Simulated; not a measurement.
A first try at an atomisation energy of CF₂, SMILES F[C]F, using the program's Python interface.

`cf2.xyz`
```text
3

F     0.39694    1.03280    0.33277
C     0.32682   -0.27218    0.14973
F    -0.72376   -0.76062   -0.48250
```

`cf2_tae.py`
```python
# -*- coding: utf-8 -*-
from collections import Counter

import dft as az


def energy_of(molecule, charge=0, unpaired=0):
    calc = molecule.calculation().functional("r2scan0")
    if charge:
        calc = calc.charge(charge)
    if unpaired:
        calc = calc.spin("collinear", total=unpaired)
    report = calc.run().report
    if report["published_state_doubts"]:
        print("  doubts:", report["published_state_doubts"])
    return report["free_energy_ev"]


def main():
    mol = az.Crystal.molecule_from_extxyz("cf2.xyz")

    unpaired = {"F": 1, "C": 2}
    counts = Counter(site.symbol for site in mol.cartesian_sites)
    atom_energy = {s: energy_of(az.Crystal.molecule().atom(s, (0, 0, 0)), 0, unpaired[s]) for s in counts}
    whole = energy_of(mol, 0, 0)
    for s, e in atom_energy.items():
        print(f"{s:2s} x{counts[s]}  {e:14.5f} eV")
    print(f"CF2: {whole:.5f} eV")
    split = sum(counts[s] * e for s, e in atom_energy.items()) - whole
    print(f"atomisation energy (no zero-point term): {23.060548 * split:.1f} kcal/mol, {split / sum(counts.values()):.3f} eV an atom")


if __name__ == "__main__":
    main()
```

Output of `python cf2_tae.py`:
```text
Traceback (most recent call last):
  File "cf2_tae.py", line 34, in <module>
    main()
    ~~~~^^
  File "cf2_tae.py", line 24, in main
    atom_energy = {s: energy_of(az.Crystal.molecule().atom(s, (0, 0, 0)), 0, unpaired[s]) for s in counts}
                      ~~~~~~~~~^^^^^^^^^^^^^^^^^^^^^^^^^^^^^^^^^^^^^^^^^^^^^^^^^^^^^^^^^^
  File "cf2_tae.py", line 13, in energy_of
    report = calc.run().report
             ~~~~~~~~^^
  ...
dft.RefusalError: crystal.periodic: [false, false, false] — plane waves serve no molecule in free space; run it in a periodic box (the manual's SCF settings, § Molecules in a box). Leave crystal.periodic out and type crystal.lattice, kpoints, scf.occupations.method, an open shell's moments and, for an ion, output.charged_corrections. Or set basis.gaussian
```
(Library frames cut from the traceback.)

What is wrong, and how is it mended?

The fault: no basis is stated. Mended:

```diff
--- before
+++ after
@@ -7,3 +7,3 @@
 def energy_of(molecule, charge=0, unpaired=0):
-    calc = molecule.calculation().functional("r2scan0")
+    calc = molecule.calculation().basis(gaussian="def2-SVPD").functional("r2scan0")
     if charge:
```

The mended script runs so:

```console
$ python cf2_tae.py
F  x2     -2710.29840 eV
C  x1     -1028.29590 eV
CF2: -6459.08845 eV
atomisation energy (no zero-point term): 235.1 kcal/mol, 3.399 eV an atom
```

Total energies depend on the basis set; only differences at equal settings carry meaning. The geometry is a force-field or estimated start, not a minimum of this method, and the basis set is short of its limit. All parts are taken at fixed geometry, without zero-point energy. Hardware and time: 2.7 s on 1 thread of Arm Neoverse V2, on a shared host, peak memory 0.17 GiB.
